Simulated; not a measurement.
# TaGa5: from a guess to a relaxed structure, part 2 of 2

Aim: relax a trial structure of TaGa5 and see where it ends.

DFT PBE, scalar-relativistic, plane waves, PAW. The steps go on from the part before.

### 4 Full relaxation

The end of the coarse run is made exact in the group found at a tolerance of 0.06 Å and reduced to its primitive cell.

input.yaml

```yaml
crystal:
  lattice:
    - [5.2375257043, 0.0, 0.0]
    - [-2.6187628522, 4.5358303129, 0.0]
    - [0.0, 0.0, 4.5437672487]
  atoms:
    - { symbol: Ta, position: [0.0, 0.0, 0.0] }
    - { symbol: Ga, position: [0.3333333333, 0.6666666667, 0.0] }
    - { symbol: Ga, position: [0.6666666667, 0.3333333333, 0.0] }
    - { symbol: Ga, position: [0.5, 0.0, 0.5] }
    - { symbol: Ga, position: [0.5, 0.5, 0.5] }
    - { symbol: Ga, position: [0.0, 0.5, 0.5] }
basis:
  ecutwfc: 420
kpoints:
  mp_grid: { grid: [12, 12, 8] }
hamiltonian:
  xc: pbe
scf:
  occupations: { method: gaussian, width: 0.1 }
output:
  forces: true
  stress: true
  eigenvalues: true
  write_density: true
  write_potential: true
  elf: true
  volumetric_format: npy
relax:
  adjacent_minimum: "off"
  f_tol: 0.01
  max_steps: 80
  cell: { stress_tol: 0.05 }
```

Launch:

```sh
> dft run input.yaml --threads 1 --pin off --max-ram 2560MiB --backend cpu --events-out ev --progress --plain --runs-dir out
```

The log of the run:

```text
Warning: RAYON_NUM_THREADS=1 ignored (pool sized by the plan → 1); use --threads N
Engine: dft, x86_64-unknown-linux-gnu
Pseudopotentials: kind: paw
Pseudopotential: Ta, paw, valence charge 13, recommended cutoff 420 eV (normal), Ta.paw
Pseudopotential: Ga, paw, valence charge 13, recommended cutoff 420 eV (normal), Ga.paw
Functional definition: PBE
  parameter kappa = 0.804
  parameter beta = 0.06672455060314922
  exchange = pbe_x(kappa = kappa, mu = beta*pi^2/3)
  correlation = pbe_c(beta = beta)
Crystal: 6 atoms, lattice volume = 107.944 Å³
Basis set: ecut = 420 eV, 2121 PW (Γ), exchange–correlation on 72×72×64 points (8 copies of the dense FFT grid, shifted against one another)
Bands: 47, of which v1, the nominal top of the filled ones, is band 39 counted from 1 (38 counted from 0)
Symmetry: 24 space group operations
Space group: P6/mmm (ITA 191), of the structure as read, at distance tolerance 4.8e-5 Å
k-points: 95 of 1152
Non-local potential: Ta, projectors of the file, l = 0: 3, l = 1: 2, l = 2: 2, l = 3: 1
Non-local potential: Ga, projectors of the file, l = 0: 2, l = 1: 2, l = 2: 3, l = 3: 1
PAW form: soft (Blöchl's): semilocal exchange-correlation on the pseudo side does not see the compensation charge
PAW one-centre angular grid: Ta, 590 points (default); XC on 64 Gauss nodes
PAW one-centre angular grid: Ga, 590 points (default); XC on 64 Gauss nodes
Initial density: superposition of atomic densities (neutral atoms: chi_scale 0, normalization atom), corrected by the library's trained network
Initial wavefunctions: pseudopotential atomic-orbital guess
Functional: x = pbe(κ = 0.804, μ = 0.2195149727645171), c = pbe(β = 0.06672455060314922)
SCF iter   1: F=—  HF=-28844.443328 eV  |F-HF|=—  |Δ(HF+E_count)|=         —  Δρ=5.47e-3  dr2=1.04e-1  ethr=1.77e-3  ⟨swp⟩=6.0  Hψ=18243  notcnv=0
preconditioner: auto → Kerker (q_TF=auto, 2.584 Å⁻¹)  [metal: Δε(μ)=0.011 eV  Ē_g=14.198 eV  σ=0.100 eV  W_gap=0.06  n_scr=26 (ndim 8)  ℏωp=29.9 eV  f_vac=0.000  D(μ)=5.49/eV (n_scr^D=46)]
SCF iter   2: F=—  HF=-28844.434762 eV  |F-HF|=—  |Δ(HF+E_count)|=   8.57e-3  Δρ=3.12e-3  dr2=3.23e-2  ethr=1.33e-4  ⟨swp⟩=1.0  Hψ=5225  notcnv=0
SCF iter   3: F=—  HF=-28844.431239 eV  |F-HF|=—  |Δ(HF+E_count)|=   3.52e-3  Δρ=6.13e-4  dr2=3.16e-4  ethr=4.14e-5  ⟨swp⟩=2.0  Hψ=4637  notcnv=0
SCF iter   4: F=—  HF=-28844.431021 eV  |F-HF|=—  |Δ(HF+E_count)|=   2.18e-4  Δρ=2.18e-4  dr2=4.18e-5  ethr=4.05e-7  ⟨swp⟩=2.0  Hψ=7622  notcnv=0
SCF iter   5: F=—  HF=-28844.431026 eV  |F-HF|=—  |Δ(HF+E_count)|=   5.62e-6  Δρ=5.86e-5  dr2=4.39e-6  ethr=5.36e-8  ⟨swp⟩=2.0  Hψ=8002  notcnv=0
SCF iter   6: F=—  HF=-28844.431026 eV  |F-HF|=—  |Δ(HF+E_count)|=   9.30e-8  Δρ=1.22e-5  dr2=3.95e-7  ethr=5.63e-9  ⟨swp⟩=2.0  Hψ=5197  notcnv=0
SCF iter   7: F=—  HF=-28844.431026 eV  |F-HF|=—  |Δ(HF+E_count)|=   1.48e-8  Δρ=8.65e-6  dr2=4.08e-8  ethr=1.28e-10  ⟨swp⟩=12.3  Hψ=32766  notcnv=0
SCF iter   8: F=-28844.431026 eV  HF=-28844.431026 eV  |F-HF|=6.07e-9  |Δ(HF+E_count)|=   4.93e-8  Δρ=2.11e-6  dr2=4.13e-9  ethr=5.24e-11  ⟨swp⟩=7.7  Hψ=26830  notcnv=0
SCF 1 converged in 8 iterations: F = -28844.431026 eV  dr2 = 4.13e-9
relax step   1: F+E_penalty+E_count = -28844.43102642 eV  Δ(F+E_penalty+E_count) = +0.000e0 eV  max|allowed force component| = 1.480e-16 eV/Å  Δτ_max = 0.0000 Å  P = -0.056 GPa  Ω = 107.944 Å³  (8 SCF iters, dr2 threshold 1.00e-7 eV, accepted)
Crystal: 6 atoms, lattice volume = 107.821 Å³
Basis set: ecut = 420 eV, 2109 PW (Γ), exchange–correlation on 72×72×64 points (8 copies of the dense FFT grid, shifted against one another)
Initial density: handed on by an earlier stage of this run
Initial wavefunctions: those handed on with the density
iter 1 solved again at ethr=7.47e-6 eV; its pass at ethr=3.10e-3 eV (dr2=5.83e-3 eV) is discarded
SCF iter   1: F=—  HF=-28844.476046 eV  |F-HF|=—  |Δ(HF+E_count)|=         —  Δρ=2.10e-3  dr2=6.27e-3  ethr=7.47e-6  ⟨swp⟩=2.2  Hψ=22142  notcnv=0
preconditioner: auto → Kerker (q_TF=auto, 2.585 Å⁻¹)  [metal: Δε(μ)=0.005 eV  Ē_g=14.145 eV  σ=0.100 eV  W_gap=0.03  n_scr=26 (ndim 8)  ℏωp=29.9 eV  f_vac=0.000  D(μ)=5.80/eV (n_scr^D=70)]
SCF iter   2: F=—  HF=-28844.475030 eV  |F-HF|=—  |Δ(HF+E_count)|=   1.02e-3  Δρ=1.21e-3  dr2=2.39e-3  ethr=7.47e-6  ⟨swp⟩=1.0  Hψ=4466  notcnv=0
SCF iter   3: F=—  HF=-28844.474491 eV  |F-HF|=—  |Δ(HF+E_count)|=   5.39e-4  Δρ=2.55e-4  dr2=9.35e-5  ethr=3.06e-6  ⟨swp⟩=2.0  Hψ=4804  notcnv=0
SCF iter   4: F=—  HF=-28844.474480 eV  |F-HF|=—  |Δ(HF+E_count)|=   1.04e-5  Δρ=1.56e-4  dr2=2.82e-5  ethr=1.20e-7  ⟨swp⟩=2.0  Hψ=7775  notcnv=0
SCF iter   5: F=—  HF=-28844.474464 eV  |F-HF|=—  |Δ(HF+E_count)|=   1.60e-5  Δρ=4.91e-5  dr2=4.21e-6  ethr=3.62e-8  ⟨swp⟩=2.0  Hψ=7713  notcnv=0
SCF iter   6: F=-28844.474464 eV  HF=-28844.474464 eV  |F-HF|=5.87e-8  |Δ(HF+E_count)|=   5.92e-8  Δρ=1.50e-5  dr2=3.26e-7  ethr=7.69e-10  ⟨swp⟩=7.7  Hψ=32286  notcnv=0
SCF 2 converged in 6 iterations: F = -28844.474464 eV  dr2 = 3.26e-7
relax step   2: F+E_penalty+E_count = -28844.47446421 eV  Δ(F+E_penalty+E_count) = -4.344e-2 eV  max|allowed force component| = 1.264e-16 eV/Å  Δτ_max = 0.0000 Å  P = +0.194 GPa  Ω = 107.821 Å³  energy of the carried Pulay correction = +7.559e-6 eV  (6 SCF iters, dr2 threshold 6.00e-7 eV, accepted)
Crystal: 6 atoms, lattice volume = 109.860 Å³
Basis set: ecut = 420 eV, 2135 PW (Γ), exchange–correlation on 72×72×64 points (8 copies of the dense FFT grid, shifted against one another)
iter 1 solved again at ethr=1.66e-5 eV; its pass at ethr=3.10e-3 eV (dr2=1.29e-2 eV) is discarded
SCF iter   1: F=—  HF=-28844.556254 eV  |F-HF|=—  |Δ(HF+E_count)|=         —  Δρ=3.32e-3  dr2=1.31e-2  ethr=1.66e-5  ⟨swp⟩=1.1  Hψ=25605  notcnv=0
preconditioner: auto → Kerker (q_TF=auto, 2.577 Å⁻¹)  [metal: Δε(μ)=0.007 eV  Ē_g=14.099 eV  σ=0.100 eV  W_gap=0.04  n_scr=26 (ndim 8)  ℏωp=29.6 eV  f_vac=0.000  D(μ)=5.40/eV (n_scr^D=58)]
SCF iter   2: F=—  HF=-28844.554320 eV  |F-HF|=—  |Δ(HF+E_count)|=   1.93e-3  Δρ=1.96e-3  dr2=4.88e-3  ethr=1.66e-5  ⟨swp⟩=1.0  Hψ=4465  notcnv=0
SCF iter   3: F=—  HF=-28844.553439 eV  |F-HF|=—  |Δ(HF+E_count)|=   8.81e-4  Δρ=4.30e-4  dr2=2.34e-4  ethr=6.26e-6  ⟨swp⟩=2.3  Hψ=5987  notcnv=0
SCF iter   4: F=—  HF=-28844.553439 eV  |F-HF|=—  |Δ(HF+E_count)|=   2.14e-7  Δρ=2.90e-4  dr2=6.85e-5  ethr=3.00e-7  ⟨swp⟩=2.0  Hψ=7836  notcnv=0
SCF iter   5: F=—  HF=-28844.553387 eV  |F-HF|=—  |Δ(HF+E_count)|=   5.16e-5  Δρ=5.87e-5  dr2=6.89e-6  ethr=8.78e-8  ⟨swp⟩=2.0  Hψ=7739  notcnv=0
SCF iter   6: F=—  HF=-28844.553388 eV  |F-HF|=—  |Δ(HF+E_count)|=   9.38e-7  Δρ=2.87e-5  dr2=1.25e-6  ethr=8.83e-9  ⟨swp⟩=2.2  Hψ=5686  notcnv=0
SCF iter   7: F=-28844.553388 eV  HF=-28844.553388 eV  |F-HF|=2.20e-8  |Δ(HF+E_count)|=   6.84e-9  Δρ=5.76e-6  dr2=5.45e-8  ethr=7.69e-10  ⟨swp⟩=11.3  Hψ=38165  notcnv=0
SCF 3 converged in 7 iterations: F = -28844.553388 eV  dr2 = 5.45e-8
relax step   3: F+E_penalty+E_count = -28844.55338823 eV  Δ(F+E_penalty+E_count) = -7.892e-2 eV  max|allowed force component| = 2.405e-16 eV/Å  Δτ_max = 0.0000 Å  P = -0.448 GPa  Ω = 109.860 Å³  energy of the carried Pulay correction = -7.725e-4 eV  (7 SCF iters, dr2 threshold 6.00e-7 eV, accepted)
[... from here on, the SCF cycles and remarks between the steps are left out ...]
relax step   4: F+E_penalty+E_count = -28844.46423338 eV  Δ(F+E_penalty+E_count) = +8.915e-2 eV  max|allowed force component| = 2.375e-16 eV/Å  Δτ_max = 0.0000 Å  P = +3.149 GPa  Ω = 107.294 Å³  energy of the carried Pulay correction = +1.380e-5 eV  (8 SCF iters, dr2 threshold 6.00e-7 eV, rejected (line search))
relax step   5: F+E_penalty+E_count = -28844.55909646 eV  Δ(F+E_penalty+E_count) = -5.708e-3 eV  max|allowed force component| = 2.005e-16 eV/Å  Δτ_max = 0.0000 Å  P = -0.408 GPa  Ω = 110.521 Å³  energy of the carried Pulay correction = -1.035e-3 eV  (11 SCF iters, accepted)
relax step   6: F+E_penalty+E_count = -28844.56141303 eV  Δ(F+E_penalty+E_count) = -2.317e-3 eV  max|allowed force component| = 1.850e-16 eV/Å  Δτ_max = 0.0000 Å  P = -0.202 GPa  Ω = 109.997 Å³  energy of the carried Pulay correction = -8.456e-4 eV  (6 SCF iters, dr2 threshold 6.00e-7 eV, accepted)
relax step   7: F+E_penalty+E_count = -28844.56172692 eV  Δ(F+E_penalty+E_count) = -3.139e-4 eV  max|allowed force component| = 1.850e-16 eV/Å  Δτ_max = 0.0000 Å  P = +0.053 GPa  Ω = 109.614 Å³  energy of the carried Pulay correction = -7.137e-4 eV  (6 SCF iters, dr2 threshold 1.05e-7 eV, accepted)
relax step   8: F+E_penalty+E_count = -28844.56171817 eV  Δ(F+E_penalty+E_count) = +8.751e-6 eV  max|allowed force component| = 1.665e-16 eV/Å  Δτ_max = 0.0000 Å  P = +0.001 GPa  Ω = 109.681 Å³  energy of the carried Pulay correction = -7.364e-4 eV  (6 SCF iters, dr2 threshold 1.11e-8 eV, accepted)
relax step   9: F+E_penalty+E_count = -28844.56336204 eV  Δ(F+E_penalty+E_count) = -1.644e-3 eV  max|allowed force component| = 1.850e-16 eV/Å  Δτ_max = 0.0000 Å  P = +0.030 GPa  Ω = 109.681 Å³  stress off target by 8.08e-2 GPa  SCF on the basis re-selected at this cell (its energy is not comparable with the rows above)  (9 SCF iters)
relax step  10: F+E_penalty+E_count = -28844.56335997 eV  Δ(F+E_penalty+E_count) = +2.071e-6 eV  max|allowed force component| = 1.110e-16 eV/Å  Δτ_max = 0.0000 Å  P = +0.003 GPa  Ω = 109.747 Å³  energy of the carried Pulay correction = -2.688e-5 eV  (6 SCF iters, dr2 threshold 1.63e-8 eV, accepted)
iter 1 solved again at ethr=1.06e-8 eV; its pass at ethr=3.10e-3 eV (dr2=8.26e-6 eV) is discarded
SCF iter   1: F=—  HF=-28844.563382 eV  |F-HF|=—  |Δ(HF+E_count)|=         —  Δρ=5.45e-5  dr2=6.74e-8  ethr=1.06e-8  ⟨swp⟩=3.1  Hψ=30909  notcnv=0
preconditioner: auto → Kerker (q_TF=auto, 2.577 Å⁻¹)  [metal: Δε(μ)=0.004 eV  Ē_g=14.098 eV  σ=0.100 eV  W_gap=0.02  n_scr=28 (ndim 8)  ℏωp=29.7 eV  f_vac=0.000  D(μ)=5.71/eV (n_scr^D=58)]
SCF iter   2: F=—  HF=-28844.563386 eV  |F-HF|=—  |Δ(HF+E_count)|=   3.82e-6  Δρ=2.77e-5  dr2=1.79e-8  ethr=8.64e-11  ⟨swp⟩=1.8  Hψ=4717  notcnv=0
SCF iter   3: F=—  HF=-28844.563389 eV  |F-HF|=—  |Δ(HF+E_count)|=   3.89e-6  Δρ=8.37e-7  dr2=3.16e-10  ethr=2.29e-11  ⟨swp⟩=1.9  Hψ=7061  notcnv=0
iter 4 did not close the SCF: its close was put off for the readings that it lacked (scf_convergence_deferred on its scf_iter line)
SCF iter   4: F=-28844.563389 eV  HF=-28844.563389 eV  |F-HF|=2.55e-11  |Δ(HF+E_count)|=  9.75e-10  Δρ=1.60e-7  dr2=3.42e-11  ethr=1.00e-12  ⟨swp⟩=2.0  Hψ=6998  notcnv=0
iter 5 did not close the SCF: its close was put off for the readings that it lacked (scf_convergence_deferred on its scf_iter line)
SCF iter   5: F=-28844.563389 eV  HF=-28844.563389 eV  |F-HF|=3.64e-12  |Δ(HF+E_count)|=  3.64e-11  Δρ=7.70e-8  dr2=1.28e-11  ethr=1.00e-12  ⟨swp⟩=1.0  Hψ=4465  notcnv=0
iter 6 did not close the SCF: its close was put off for the readings that it lacked (scf_convergence_deferred on its scf_iter line)
SCF iter   6: F=-28844.563389 eV  HF=-28844.563389 eV  |F-HF|=7.28e-12  |Δ(HF+E_count)|=  7.28e-12  Δρ=2.43e-8  dr2=1.08e-12  ethr=1.00e-12  ⟨swp⟩=1.0  Hψ=4465  notcnv=0
iter 7 did not close the SCF: its close was put off for the readings that it lacked (scf_convergence_deferred on its scf_iter line)
SCF iter   7: F=-28844.563389 eV  HF=-28844.563389 eV  |F-HF|=3.64e-12  |Δ(HF+E_count)|=    0.00e0  Δρ=1.32e-8  dr2=1.31e-13  ethr=1.00e-12  ⟨swp⟩=1.0  Hψ=4465  notcnv=0
SCF iter   8: F=-28844.563389 eV  HF=-28844.563389 eV  |F-HF|=7.28e-12  |Δ(HF+E_count)|=    0.00e0  Δρ=4.60e-9  dr2=2.08e-14  ethr=1.00e-12  ⟨swp⟩=3.0  Hψ=16382  notcnv=0
SCF 11 converged in 8 iterations: F = -28844.563389 eV  dr2 = 2.08e-14
relax step  11: F+E_penalty+E_count = -28844.56338945 eV  Δ(F+E_penalty+E_count) = -2.948e-5 eV  max|allowed force component| = 2.035e-16 eV/Å  Δτ_max = 0.0000 Å  P = +0.003 GPa  Ω = 109.747 Å³  stress off target by 6.74e-3 GPa  SCF on the basis re-selected at this cell (its energy is not comparable with the rows above)  (8 SCF iters)
basis re-selected at this cell: Δ(F+E_penalty+E_count) = -2.948e-5 eV, ΔP = -0.000 GPa vs the last step (what re-selecting the basis moved, of the pressure what is left beyond the Pulay correction that the steps carried, after the strain that the cell walked since its last selection, with what the two solves' SCF thresholds leave and, on support functions, any second-order correction that the steps lacked; it is no measure of the basis error at this ecutwfc). This SCF's stress stands 6.74e-3 GPa from its target on what of the cell is left free (relax.cell.stress_tol is 5.00e-2 GPa) and its largest allowed force component is 2.04e-16 eV/Å (relax.f_tol is 1.00e-2 eV/Å): within both
SCF converged after 8 iterations
Free energy (F): -28844.563389 eV
Harris-Foulkes:  -28844.563389 eV  (|F-HF|=7.28e-12)
Internal energy: -28844.534821 eV  (E = F + TS)
E sigma→0 (E₀):  -28844.549105 eV
Entropy (-TS):   -0.028569 eV (-4.761 meV/atom)
Fermi energy:    11.699287 eV
--- Per-component energies (eV) ---
  E_band       = -267.414326
  E_kinetic    = 940.301099
  E_local      = -9766.720106  (includes V_loc(G=0)·N_el)
  E_nonlocal   = 2129.138156
  E_hartree    = 4536.736707
  E_xc         = -564.334371
  E_vxc        = -494.057375  (∫ρ·V_xc dr)
  E_paw        = -18329.174480  (= ΣΔE_a)
  E_vpaw       = -2149.549078  (= ΣTr[D̂ρ^β])
  E_aug_tail   = -0.000443  (compensation charges beyond the density's cutoff)
  E_ewald      = -7790.481382
  E_smearing   = -0.028569  (= −TS)
  E_closure    = 0.000000  (closes the sum)
  Σ components = -28844.563389   (vs F -28844.563389, Δ=0.00e0)
--- Forces (eV/Å), atoms counted from 1 ---
  atom   1  Ta     0.00000000     0.00000000     0.00000000
  atom   2  Ga     0.00000000     0.00000000     0.00000000
  atom   3  Ga     0.00000000    -0.00000000     0.00000000
  atom   4  Ga     0.00000000    -0.00000000     0.00000000
  atom   5  Ga     0.00000000     0.00000000     0.00000000
  atom   6  Ga     0.00000000     0.00000000     0.00000000
  max |Σ_I F_I| component: 3.70e-17 eV/Å
--- Stress (GPa, compression-positive) ---
        0.000807      -0.000000       0.000000
       -0.000000       0.000807       0.000000
        0.000000       0.000000       0.006741
  P = ⅓ Tr σ = 0.0028 GPa (0.028 kbar)
--- Band table (eV; the first three rows and the last of 95) ---
  k-point 0: bands = ["-56.9997", "-23.6524", "-23.3199", "-23.3199", "-4.0417", "-3.8050", "-3.8050", "-3.7308", "-3.5666", "-3.5373", "-3.5373", "-3.3271", "-3.3271", "-3.2813", "-3.2813", "-3.2805", "-3.2071", "-3.2071", "-3.0919", "-3.0417", "-3.0417", "-2.9994", "-2.9978", "-2.9518", "-2.9518", "-2.9126", "-2.9126", "-2.9098", "-2.9098", "0.2125", "6.1845", "6.3573", "7.2757", "7.4310", "7.4310", "9.8875", "9.8875", "11.3115", "11.7757", "11.7757", "11.9791", "11.9791", "12.1181", "14.0948", "14.6861", "14.6861", "15.1286"]
  k-point 1: bands = ["-56.9997", "-23.6526", "-23.3199", "-23.3199", "-4.0395", "-3.8048", "-3.8048", "-3.7433", "-3.5625", "-3.5334", "-3.5334", "-3.3373", "-3.3373", "-3.2805", "-3.2805", "-3.2805", "-3.2114", "-3.2114", "-3.0936", "-3.0265", "-3.0265", "-2.9978", "-2.9846", "-2.9516", "-2.9516", "-2.9196", "-2.9196", "-2.9082", "-2.9082", "0.3075", "5.1693", "6.4409", "7.5177", "7.5177", "8.4163", "9.8229", "9.8229", "11.3759", "11.4857", "11.5388", "11.5388", "11.9272", "11.9272", "14.9405", "14.9405", "15.0112", "15.1115"]
  k-point 2: bands = ["-56.9997", "-23.6530", "-23.3198", "-23.3198", "-4.0340", "-3.8044", "-3.8044", "-3.7716", "-3.5525", "-3.5241", "-3.5241", "-3.3602", "-3.3602", "-3.2806", "-3.2781", "-3.2781", "-3.2177", "-3.2177", "-3.0979", "-2.9978", "-2.9967", "-2.9967", "-2.9507", "-2.9496", "-2.9496", "-2.9367", "-2.9367", "-2.9049", "-2.9049", "0.5908", "3.9262", "6.6811", "7.7734", "7.7734", "9.6899", "9.6899", "9.9444", "10.2837", "10.6802", "10.6802", "12.0747", "12.3135", "12.3135", "15.0207", "15.1129", "15.1129", "15.2484"]
  k-point 94: bands = ["-56.9997", "-23.6534", "-23.3210", "-23.3210", "-3.7037", "-3.6660", "-3.6660", "-3.6044", "-3.6044", "-3.4679", "-3.4679", "-3.4667", "-3.4234", "-3.3609", "-3.3609", "-3.3498", "-3.3498", "-3.3273", "-3.2438", "-3.0544", "-3.0208", "-3.0208", "-2.9883", "-2.9688", "-2.9688", "-2.9429", "-2.9073", "-2.9073", "-2.8201", "3.2032", "3.2032", "4.5449", "4.5449", "6.4835", "7.1095", "11.3011", "11.3011", "11.3551", "11.3551", "12.0232", "13.8117", "13.8117", "13.9302", "14.9975", "15.9934", "15.9934", "16.6284"]
--- Relaxed structure (9 steps of the walk, 8 accepted, 2 SCFs on fresh bases) ---
  F+E_penalty+E_count = -28844.56338945 eV   max|allowed force component| = 2.035e-16 eV/Å   (the final SCF, on the basis selected at the relaxed cell)
  cell:  # Å, volume = 109.7471 Å³
    - [5.076037761656009, 2.7977575243902594e-11, 1.5888939155495762e-33]
    - [-2.538018880852234, 4.395977652149216, -6.721338471349249e-34]
    - [1.3784303013921856e-33, 1.2252713790152748e-34, 4.918273246493575]
  atoms:
    - { symbol: Ta, position: [-2.0699496735037365e-34, -4.4229543147698433e-35, 0.0] }
    - { symbol: Ga, position: [0.33333333333333337, 0.6666666666666667, -1.3363823550460978e-50] }
    - { symbol: Ga, position: [0.666666666666667, 0.33333333333333337, 0.0] }
    - { symbol: Ga, position: [0.5000000000000001, -1.3936278524259098e-35, 0.5] }
    - { symbol: Ga, position: [0.5, 0.5000000000000001, 0.5] }
    - { symbol: Ga, position: [-5.551115123125783e-17, 0.5, 0.5] }
```

Wall time 13 min (1 thread of Intel Xeon at 2.50GHz (Skylake/Cascade Lake), shared host); peak memory 0.67 GiB.

The steps of the relaxation:

```csv
step,E - E(step 1) (eV/cell),largest force component (eV/Å),pressure (GPa),volume (Å³)
1,0.0000,0.0000,-0.06,107.94
2,-0.0434,0.0000,0.19,107.82
3,-0.1224,0.0000,-0.45,109.86
4,-0.0332,0.0000,3.15,107.29
5,-0.1281,0.0000,-0.41,110.52
6,-0.1304,0.0000,-0.20,110.00
7,-0.1307,0.0000,0.05,109.61
8,-0.1307,0.0000,0.00,109.68
9,-0.1323,0.0000,0.03,109.68
10,-0.1323,0.0000,0.00,109.75
11,-0.1324,0.0000,0.00,109.75
```

Step 1 is the start. Steps 9, 11 each repeat the geometry before them on a plane-wave basis chosen anew, so the energy can jump there without any move. Step 4 was tried and not accepted.

|  | before | after | change |
| --- | --- | --- | --- |
| a (Å) | 5.238 | 5.076 | -3.1 % |
| b (Å) | 5.238 | 5.076 | -3.1 % |
| c (Å) | 4.544 | 4.918 | +8.2 % |
| volume (Å³/atom) | 17.99 | 18.29 | +1.7 % |
| shortest distance (Å) | 2.619 | 2.538 | -3.1 % |
| space group (0.01 Å) | P6/mmm | P6/mmm | same |

Forces and stress were held to the start's 24 operations: a distortion of lower symmetry was not tested.

Density in a lattice plane of the grid's cell (edges 5.08 and 5.08 Å, at 0.000 of the third edge), which holds Ta and Ga.

Ten even steps from ' ' (0.18 e/Å³) to '@' (43.06 e/Å³):
```
                                                
                                                
                                                
                                                
                ::::..                          
            ..==%%##::                          
            ::##@@++..                          
            ::==--..                            
                                                
                                                
                                                
                              ..--==::          
                            ..++@@##::          
                            ::##%%==..          
                            ..::::              
                                                
                                                
                                                
                                                
                                                
```
Columns run along the first of these edges and rows up along the second, over one cell in 24 and 20 even steps from the bottom left corner. Atoms in the plane (fractional): Ta at (1.00, 1.00), Ga at (0.33, 0.67), Ga at (0.67, 0.33).

ELF in the same plane.

Values, 12 rows by 12 columns:
```
0.57 0.66 0.27 0.39 0.40 0.30 0.30 0.40 0.39 0.26 0.66 0.59
0.54 0.27 0.41 0.41 0.28 0.24 0.29 0.40 0.43 0.25 0.53 0.66
0.23 0.39 0.41 0.24 0.07 0.06 0.26 0.40 0.40 0.23 0.25 0.26
0.37 0.40 0.28 0.07 0.28 0.08 0.30 0.40 0.38 0.40 0.43 0.39
0.34 0.30 0.24 0.06 0.08 0.24 0.30 0.34 0.40 0.40 0.40 0.40
0.33 0.30 0.29 0.26 0.30 0.30 0.33 0.30 0.30 0.26 0.29 0.30
0.34 0.40 0.40 0.40 0.40 0.34 0.30 0.24 0.08 0.06 0.24 0.30
0.37 0.39 0.43 0.40 0.38 0.40 0.30 0.08 0.28 0.07 0.28 0.40
0.23 0.26 0.25 0.23 0.40 0.40 0.26 0.06 0.07 0.24 0.41 0.39
0.54 0.66 0.53 0.25 0.43 0.40 0.29 0.24 0.28 0.41 0.41 0.27
0.57 0.59 0.66 0.26 0.39 0.40 0.30 0.30 0.40 0.39 0.27 0.66
0.00 0.57 0.54 0.23 0.37 0.34 0.33 0.34 0.37 0.23 0.54 0.57
```
Columns run along the first of these edges and rows up along the second, over one cell in 12 and 12 even steps from the bottom left corner. Atoms in the plane (fractional): Ta at (1.00, 1.00), Ga at (0.33, 0.67), Ga at (0.67, 0.33).

Both are smooth fields of the valence electrons: close to the nuclei they are not physical.

Maxima of ELF outside the ion cores: 0.49 on the Ga–Ta line, 1.2 Å from Ga; 0.47 between the atoms, 1.4 Å from Ga; 0.46 on the Ga–Ga line, 1.3 Å from Ga.

### 5 Outcome

The summary covers parts 1 to 2. Changes of volume or cell count from the first structure of part 1.

| quantity | value |
| --- | --- |
| symmetry at the end (tolerance 0.05 Å) | space group P6/mmm (No. 191) |
| conventional cell | a = 5.076 Å, b = 5.076 Å, c = 4.918 Å, α = 90.00°, β = 90.00°, γ = 120.00° |
| volume | 18.29 Å³/atom |
| energy over the elements | +0.47 eV/atom |
| gap on the mesh | none (metal) |

What this shows: The space group P6/mmm (No. 191) is kept, and the volume per atom shrinks by 6.5 % from the first guess. The formation energy is positive, so the separate elements lie lower. No finished test with a distortion of lower symmetry is shown, so the end may be a saddle point. Spin-orbit coupling is left out for Ta.
